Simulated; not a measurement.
# Cd2Cu3: from a guess to a relaxed structure, part 4 of 4

The task: take a trial cell of Cd2Cu3 to zero force and stress, then test the end with a random kick.

DFT PBE, scalar-relativistic, plane waves, PAW.

### Step 6. Kick test: the unmoved cell on a coarse mesh

Input file input.yaml:

```yaml
crystal:
  lattice:
    - [2.8741085105, 0.0, 0.0]
    - [-1.4370542553, 2.4890509833, 0.0]
    - [0.0, 0.0, 22.0376365132]
  atoms:
    - { symbol: Cd, position: [0.3333333333, 0.6666666667, 0.1470127457] }
    - { symbol: Cd, position: [0.3333333333, 0.6666666667, 0.6470127457] }
    - { symbol: Cd, position: [0.6666666667, 0.3333333333, 0.3529872543] }
    - { symbol: Cd, position: [0.6666666667, 0.3333333333, 0.8529872543] }
    - { symbol: Cu, position: [0.3333333333, 0.6666666667, 0.4567890945] }
    - { symbol: Cu, position: [0.3333333333, 0.6666666667, 0.9567890945] }
    - { symbol: Cu, position: [0.6666666667, 0.3333333333, 0.0432109055] }
    - { symbol: Cu, position: [0.6666666667, 0.3333333333, 0.5432109055] }
    - { symbol: Cu, position: [0.0, 0.0, 0.25] }
    - { symbol: Cu, position: [0.0, 0.0, 0.75] }
basis:
  ecutwfc: 420
kpoints:
  mp_grid: { grid: [12, 12, 1] }
hamiltonian:
  xc: pbe
scf:
  occupations: { method: gaussian, width: 0.2 }
  lower_state_search: "off"
output:
  forces: true
  stress: true
  eigenvalues: true
```

Run with:

```sh
$ dft run input.yaml --threads 1 --pin off --max-ram 2560MiB --backend cpu --events-out ev --progress --plain --runs-dir out
```

The log of the run (excerpt; [...] marks lines left out):

```text
[...]
SCF converged after 8 iterations
Free energy (F): -72767.372885 eV
[...]
E sigma→0 (E₀):  -72767.335581 eV
Entropy (-TS):   -0.074607 eV (-7.461 meV/atom)
Fermi energy:    15.511025 eV
[...]
--- Forces (eV/Å), atoms counted from 1 ---
  atom   1  Cd    -0.00000000    -0.00000000    -0.01011797
  atom   2  Cd    -0.00000000    -0.00000000    -0.01011797
  atom   3  Cd     0.00000000     0.00000000     0.01011797
[...]
  atom   5  Cu     0.00000000     0.00000000     0.00597441
  atom   6  Cu     0.00000000     0.00000000     0.00597441
  atom   7  Cu    -0.00000000    -0.00000000    -0.00597441
  atom   8  Cu    -0.00000000    -0.00000000    -0.00597441
[...]
--- Stress (GPa, compression-positive) ---
        0.242685      -0.000000       0.000000
       -0.000000       0.242685       0.000000
        0.000000       0.000000      -0.299363
  P = ⅓ Tr σ = 0.0620 GPa (0.620 kbar)
--- Band table (eV; the first three rows and the last of 19) ---
[...]
```

Wall time 14 s (1 thread of Intel Xeon Platinum 8223CL at 3.00GHz (Skylake/Cascade Lake), shared host); peak memory 0.63 GiB.

The cell holds 10 atoms, 2 times the relaxed one.

### Step 7. Random kick, then relaxation

Atoms are moved at random (σ = 0.1 Å a coordinate) and the cell is strained at random (σ = 1.5 % a component).

Input file input.yaml:

```yaml
crystal:
  lattice:
    - [2.87713947, -0.0018777062, -0.018902648]
    - [-1.4401958763, 2.398210755, 0.0236826915]
    - [-0.1449387468, 0.1260021216, 22.1023210092]
  atoms:
    - { symbol: Cd, position: [0.4422095018, 0.6753198262, 0.1482566406] }
    - { symbol: Cd, position: [0.3117303341, 0.6168173508, 0.6424411487] }
    - { symbol: Cd, position: [0.6605676044, 0.3119019906, 0.3575299746] }
    - { symbol: Cd, position: [0.6735317833, 0.3407474884, 0.8456454172] }
    - { symbol: Cu, position: [0.3122686377, 0.6543620064, 0.4618210462] }
    - { symbol: Cu, position: [0.3493441215, 0.7421925398, 0.9547994358] }
    - { symbol: Cu, position: [0.6388316088, 0.3333365451, 0.0450809376] }
    - { symbol: Cu, position: [0.6617702628, 0.3534899257, 0.5442379481] }
    - { symbol: Cu, position: [-0.0114100076, 0.0170996126, 0.2486975951] }
    - { symbol: Cu, position: [-0.0388438467, -0.0452672855, 0.7514898561] }
basis:
  ecutwfc: 420
kpoints:
  mp_grid: { grid: [12, 12, 1] }
hamiltonian:
  xc: pbe
scf:
  occupations: { method: gaussian, width: 0.2 }
  lower_state_search: "off"
output:
  forces: true
  stress: true
  eigenvalues: true
relax:
  adjacent_minimum: "off"
  f_tol: 0.025
  max_steps: 60
  cell: { stress_tol: 0.25 }
```

Run with:

```sh
$ dft run input.yaml --threads 1 --pin off --max-ram 2560MiB --backend cpu --events-out ev --progress --plain --runs-dir out
```

The log of the run:

```text
Warning: RAYON_NUM_THREADS=1 ignored (pool sized by the plan → 1); use --threads N
Engine: dft, x86_64-unknown-linux-gnu
Pseudopotentials: kind: paw
Pseudopotential: Cd, paw, valence charge 20, recommended cutoff 420 eV (normal), Cd.paw
Pseudopotential: Cu, paw, valence charge 19, recommended cutoff 420 eV (normal), Cu.paw
Functional definition: PBE
  parameter kappa = 0.804
  parameter beta = 0.06672455060314922
  exchange = pbe_x(kappa = kappa, mu = beta*pi^2/3)
  correlation = pbe_c(beta = beta)
Crystal: 10 atoms, lattice volume = 152.434 Å³
Basis set: ecut = 420 eV, 2987 PW (Γ), exchange–correlation on 40×40×300 points (8 copies of the dense FFT grid, shifted against one another)
Bands: 117, of which v1, the nominal top of the filled ones, is band 97 counted from 1 (96 counted from 0)
Symmetry: 1 space group operations
Space group: P1 (ITA 1), of the structure as read, at distance tolerance 5.3e-5 Å
k-points: 74 of 144 (time reversal used)
Non-local potential: Cd, projectors of the file, l = 0: 3, l = 1: 2, l = 2: 2, l = 3: 1
Non-local potential: Cu, projectors of the file, l = 0: 3, l = 1: 2, l = 2: 3, l = 3: 1
PAW form: soft (Blöchl's): semilocal exchange-correlation on the pseudo side does not see the compensation charge
PAW one-centre angular grid: Cd, 590 points (default); XC on 64 Gauss nodes
PAW one-centre angular grid: Cu, 590 points (default); XC on 64 Gauss nodes
Initial density: superposition of atomic densities (neutral atoms: chi_scale 0, normalization atom), corrected by the library's trained network
Initial wavefunctions: pseudopotential atomic-orbital guess
Functional: x = pbe(κ = 0.804, μ = 0.2195149727645171), c = pbe(β = 0.06672455060314922)
SCF iter   1: F=—  HF=-72766.954201 eV  |F-HF|=—  |Δ(HF+E_count)|=         —  Δρ=4.13e-3  dr2=6.13e-1  ethr=1.77e-3  ⟨swp⟩=5.0  Hψ=26962  notcnv=0  defer=217
preconditioner: auto → Kerker (q_TF=auto, 2.840 Å⁻¹)  [metal: Δε(μ)=0.024 eV  Ē_g=11.631 eV  σ=0.200 eV  W_gap=0.07  n_scr=68 (ndim 8)  ℏωp=32.1 eV  f_vac=0.000  D(μ)=3.51/eV (n_scr^D=14)]
SCF iter   2: F=—  HF=-72766.950085 eV  |F-HF|=—  |Δ(HF+E_count)|=   4.12e-3  Δρ=1.84e-3  dr2=3.43e-1  ethr=3.16e-4  ⟨swp⟩=1.0  Hψ=9990  notcnv=0  defer=220
SCF iter   3: F=—  HF=-72766.945573 eV  |F-HF|=—  |Δ(HF+E_count)|=   4.51e-3  Δρ=2.81e-3  dr2=1.30e-1  ethr=1.77e-4  ⟨swp⟩=1.0  Hψ=7726  notcnv=0  defer=220
SCF iter   4: F=—  HF=-72766.942116 eV  |F-HF|=—  |Δ(HF+E_count)|=   3.46e-3  Δρ=5.63e-4  dr2=2.48e-3  ethr=6.68e-5  ⟨swp⟩=1.0  Hψ=7726  notcnv=0  defer=220
SCF iter   5: F=—  HF=-72766.942127 eV  |F-HF|=—  |Δ(HF+E_count)|=   1.09e-5  Δρ=1.99e-4  dr2=1.45e-4  ethr=1.28e-6  ⟨swp⟩=1.1  Hψ=7741  notcnv=0  defer=220
SCF iter   6: F=—  HF=-72766.942115 eV  |F-HF|=—  |Δ(HF+E_count)|=   1.15e-5  Δρ=1.62e-4  dr2=6.94e-5  ethr=7.50e-8  ⟨swp⟩=2.0  Hψ=13280  notcnv=0  defer=220
SCF iter   7: F=—  HF=-72766.942176 eV  |F-HF|=—  |Δ(HF+E_count)|=   6.08e-5  Δρ=5.54e-5  dr2=1.43e-5  ethr=3.58e-8  ⟨swp⟩=2.0  Hψ=10558  notcnv=0  defer=221
SCF iter   8: F=—  HF=-72766.942175 eV  |F-HF|=—  |Δ(HF+E_count)|=   1.33e-6  Δρ=1.97e-5  dr2=2.88e-6  ethr=7.36e-9  ⟨swp⟩=2.0  Hψ=10103  notcnv=0  defer=221
SCF iter   9: F=—  HF=-72766.942175 eV  |F-HF|=—  |Δ(HF+E_count)|=   5.54e-8  Δρ=6.88e-6  dr2=6.05e-7  ethr=1.48e-9  ⟨swp⟩=1.7  Hψ=8772  notcnv=0  defer=224
SCF iter  10: F=-72766.942175 eV  HF=-72766.942175 eV  |F-HF|=9.15e-8  |Δ(HF+E_count)|=   2.86e-8  Δρ=5.87e-6  dr2=8.37e-8  ethr=5.15e-11  ⟨swp⟩=7.9  Hψ=37811  notcnv=0
SCF 1 converged in 10 iterations: F = -72766.942175 eV  dr2 = 8.37e-8
relax step   1: F+E_penalty+E_count = -72766.94217459 eV  Δ(F+E_penalty+E_count) = +0.000e0 eV  max|allowed force component| = 1.107e0 eV/Å  Δτ_max = 0.0000 Å  P = +4.713 GPa  Ω = 152.434 Å³  (10 SCF iters, dr2 threshold 1.00e-7 eV, accepted)
[... 17 lines left out ...]
relax step   2: F+E_penalty+E_count = -72767.29835703 eV  Δ(F+E_penalty+E_count) = -3.562e-1 eV  max|allowed force component| = 3.272e-1 eV/Å  Δτ_max = 0.1251 Å  P = +0.516 GPa  Ω = 157.404 Å³  energy of the carried Pulay correction = -2.812e-3 eV  (10 SCF iters, dr2 threshold 1.00e-6 eV, accepted)
[... 14 lines left out ...]
relax step   3: F+E_penalty+E_count = -72767.37080676 eV  Δ(F+E_penalty+E_count) = -7.245e-2 eV  max|allowed force component| = 1.733e-2 eV/Å  Δτ_max = 0.1749 Å  P = +0.007 GPa  Ω = 157.842 Å³  energy of the carried Pulay correction = -3.056e-3 eV  (9 SCF iters, dr2 threshold 1.00e-6 eV, accepted)
[... 11 lines left out ...]
relax step   4: F+E_penalty+E_count = -72767.37339122 eV  Δ(F+E_penalty+E_count) = -2.584e-3 eV  max|allowed force component| = 1.732e-2 eV/Å  Δτ_max = 0.0000 Å  P = -0.007 GPa  Ω = 157.842 Å³  stress off target by 2.04e-1 GPa  SCF on the basis re-selected at this cell (its energy is not comparable with the rows above)  (7 SCF iters)
basis re-selected at this cell: Δ(F+E_penalty+E_count) = -2.584e-3 eV, ΔP = -0.014 GPa vs the last step (what re-selecting the basis moved, of the pressure what is left beyond the Pulay correction that the steps carried, after the strain that the cell walked since its last selection, with what the two solves' SCF thresholds leave and, on support functions, any second-order correction that the steps lacked; it is no measure of the basis error at this ecutwfc). This SCF's stress stands 2.04e-1 GPa from its target on what of the cell is left free (relax.cell.stress_tol is 2.50e-1 GPa) and its largest allowed force component is 1.73e-2 eV/Å (relax.f_tol is 2.50e-2 eV/Å): within both
SCF converged after 7 iterations
Free energy (F): -72767.373391 eV
Harris-Foulkes:  -72767.373391 eV  (|F-HF|=4.07e-10)
Internal energy: -72767.302143 eV  (E = F + TS)
E sigma→0 (E₀):  -72767.337767 eV
Entropy (-TS):   -0.071249 eV (-7.125 meV/atom)
Fermi energy:    15.490736 eV
--- Per-component energies (eV) ---
  E_band       = -3801.600720
  E_kinetic    = 3816.466177
  E_local      = -37306.454616  (includes V_loc(G=0)·N_el)
  E_nonlocal   = 2489.488753
  E_hartree    = 16838.335606
  E_xc         = -1242.151756
  E_vxc        = -1577.235499  (∫ρ·V_xc dr)
  E_paw        = -26324.968983  (= ΣΔE_a)
  E_vpaw       = -4900.539817  (= ΣTr[D̂ρ^β])
  E_aug_tail   = 0.001805  (compensation charges beyond the density's cutoff)
  E_ewald      = -31038.019127
  E_smearing   = -0.071249  (= −TS)
  E_closure    = 0.000000  (closes the sum)
  Σ components = -72767.373391   (vs F -72767.373391, Δ=0.00e0)
--- Forces (eV/Å), atoms counted from 1 ---
  atom   1  Cd    -0.01732102     0.00005688     0.00593457
  atom   2  Cd     0.00070399     0.00347287     0.00658414
  atom   3  Cd     0.00214828     0.00297730    -0.00867595
  atom   4  Cd    -0.00154082    -0.00303030    -0.00170184
  atom   5  Cu     0.00019669    -0.00016680    -0.00214280
  atom   6  Cu    -0.00136534    -0.00812432     0.00856999
  atom   7  Cu     0.00466204     0.00568234    -0.00132378
  atom   8  Cu     0.00686443    -0.00391884    -0.00455696
  atom   9  Cu     0.00418756    -0.00298977    -0.00204330
  atom  10  Cu     0.00146607     0.00604015    -0.00064318
  max |Σ_I F_I| component: 1.88e-6 eV/Å
--- Stress (GPa, compression-positive) ---
       -0.121335       0.089757       0.047527
        0.089757       0.153763      -0.093227
        0.047527      -0.093227      -0.054590
  P = ⅓ Tr σ = -0.0074 GPa (-0.074 kbar)
--- Band table (eV; the first three rows and the last of 74) ---
  k-point 0: bands = ["-97.0164", "-97.0099", "-96.9044", "-96.9022", "-96.8959", "-96.8937", "-87.6294", "-87.6288", "-87.6272", "-87.6263", "-54.4558", "-54.4493", "-54.3614", "-54.3610", "-54.3552", "-54.3543", "-54.3503", "-54.3478", "-54.2988", "-54.2965", "-54.2539", "-54.2529", "-54.2516", "-54.2509", "-54.2390", "-54.2383", "-54.2371", "-54.2361", "-48.6572", "-48.6569", "-48.6566", "-48.6563", "-48.6551", "-48.6546", "-48.6542", "-48.6538", "-48.6372", "-48.6366", "-48.6348", "-48.6340", "5.4535", "5.4572", "5.4656", "5.4689", "6.1025", "6.1053", "6.1071", "6.1100", "6.1698", "6.1725", "6.1745", "6.1771", "6.4233", "6.6518", "6.9269", "6.9293", "6.9316", "6.9436", "6.9460", "6.9464", "6.9505", "6.9594", "6.9633", "7.5570", "8.3022", "9.5889", "9.7431", "11.2369", "11.5210", "11.7395", "12.3794", "12.6027", "12.6624", "12.6668", "12.6894", "12.6932", "12.7092", "12.7145", "12.7534", "12.7583", "12.7869", "12.7944", "12.7963", "12.8271", "12.8345", "12.9413", "13.1448", "13.1518", "13.1552", "13.1632", "13.3054", "13.3100", "13.3325", "13.3351", "13.4425", "13.6573", "13.6600", "13.6637", "13.6646", "14.4612", "17.6533", "19.7162", "20.4179", "23.9511", "24.1925", "27.9807", "29.1123", "29.8959", "29.9046", "30.0875", "30.1007", "30.8689", "31.1490", "31.1742", "31.2134", "31.4144", "31.5278"]
[... 3 lines left out ...]
--- Relaxed structure (3 steps of the walk, 3 accepted, 1 SCFs on fresh bases) ---
  F+E_penalty+E_count = -72767.37339122 eV   max|allowed force component| = 1.732e-2 eV/Å   (the final SCF, on the basis selected at the relaxed cell)
  cell:  # Å, volume = 157.8423 Å³
    - [2.8936697501476942, 0.007565404428756768, -0.015766431464817203]
    - [-1.440646674491163, 2.4805064309372784, 0.004344734925500585]
    - [-0.12231839116652335, -0.03285759012349854, 21.957821221884892]
  atoms:
    - { symbol: Cd, position: [0.34561527970591743, 0.6699761714812194, 0.14681870685177717] }
    - { symbol: Cd, position: [0.33157332750359025, 0.6664813268094754, 0.6468859998900164] }
    - { symbol: Cd, position: [0.6604731397452475, 0.3306365365063102, 0.35327903078283224] }
    - { symbol: Cd, position: [0.6646279301787842, 0.33110389020611314, 0.8530031217039767] }
    - { symbol: Cu, position: [0.3228075205695036, 0.6631615406753324, 0.45698296840414937] }
    - { symbol: Cu, position: [0.33302571456339913, 0.6654398162564308, 0.9566477756416112] }
    - { symbol: Cu, position: [0.6768384259680619, 0.3377940550774999, 0.04305283928982144] }
    - { symbol: Cu, position: [0.6659356935752401, 0.33743142942195564, 0.5433058696397474] }
    - { symbol: Cu, position: [0.002529524220643415, 0.00157423874381939, 0.2500722482123052] }
    - { symbol: Cu, position: [-0.003426555930387827, -0.0035990050781563813, 0.7499514395837624] }
```

It took 7.6 min on 1 thread of Intel Xeon Platinum 8223CL at 3.00GHz (Skylake/Cascade Lake), shared host; peak memory 1.2 GiB.

Relaxation path:

| step | energy from step 1 (eV/cell) | largest force component (eV/Å) | pressure (GPa) | volume (Å³) |
| --- | --- | --- | --- | --- |
| 1 | 0.0000 | 1.1072 | 4.71 | 152.43 |
| 2 | -0.3562 | 0.3272 | 0.52 | 157.40 |
| 3 | -0.4286 | 0.0173 | 0.01 | 157.84 |
| 4 | -0.4312 | 0.0173 | -0.01 | 157.84 |

Step 1 is the start. Step 4 repeats the geometry before it on a plane-wave basis chosen anew for that cell, so its energy need not be comparable with the rows above.

|  | before | after | change |
| --- | --- | --- | --- |
| a (Å) | 2.877 | 2.894 | +0.6 % |
| b (Å) | 2.798 | 2.869 | +2.5 % |
| c (Å) | 22.103 | 21.958 | -0.7 % |
| α (°) | 89.04 | 89.83 | +0.9 % |
| β (°) | 90.75 | 90.63 | -0.1 % |
| γ (°) | 121.03 | 120.00 | -0.8 % |
| volume (Å³/atom) | 15.24 | 15.78 | +3.5 % |
| shortest distance (Å) | 2.411 | 2.515 | +4.3 % |
| space group (0.01 Å) | P1 | P1 | same |

Change from the reference: -0.2 meV/atom, +0.1 % in volume. At a tolerance of 0.1 Å, which suits this loose relaxation, its space group is C2/m.

### Step 8. Summary of results

What follows sums up all 4 parts.

| quantity | value |
| --- | --- |
| symmetry at the end (tolerance 0.05 Å) | space group P-3m1 (No. 164) |
| conventional cell | a = 2.874 Å, b = 2.874 Å, c = 11.019 Å, α = 90.00°, β = 90.00°, γ = 120.00° |
| volume | 15.77 Å³/atom |
| energy over the elements | +0.15 eV/atom |
| gap on the mesh | none (metal) |

What this shows: The space group P-3m1 (No. 164) is kept, at nearly the size of the first guess. The formation energy is positive, so the separate elements lie lower. The kick test gives no clear verdict at this accuracy.
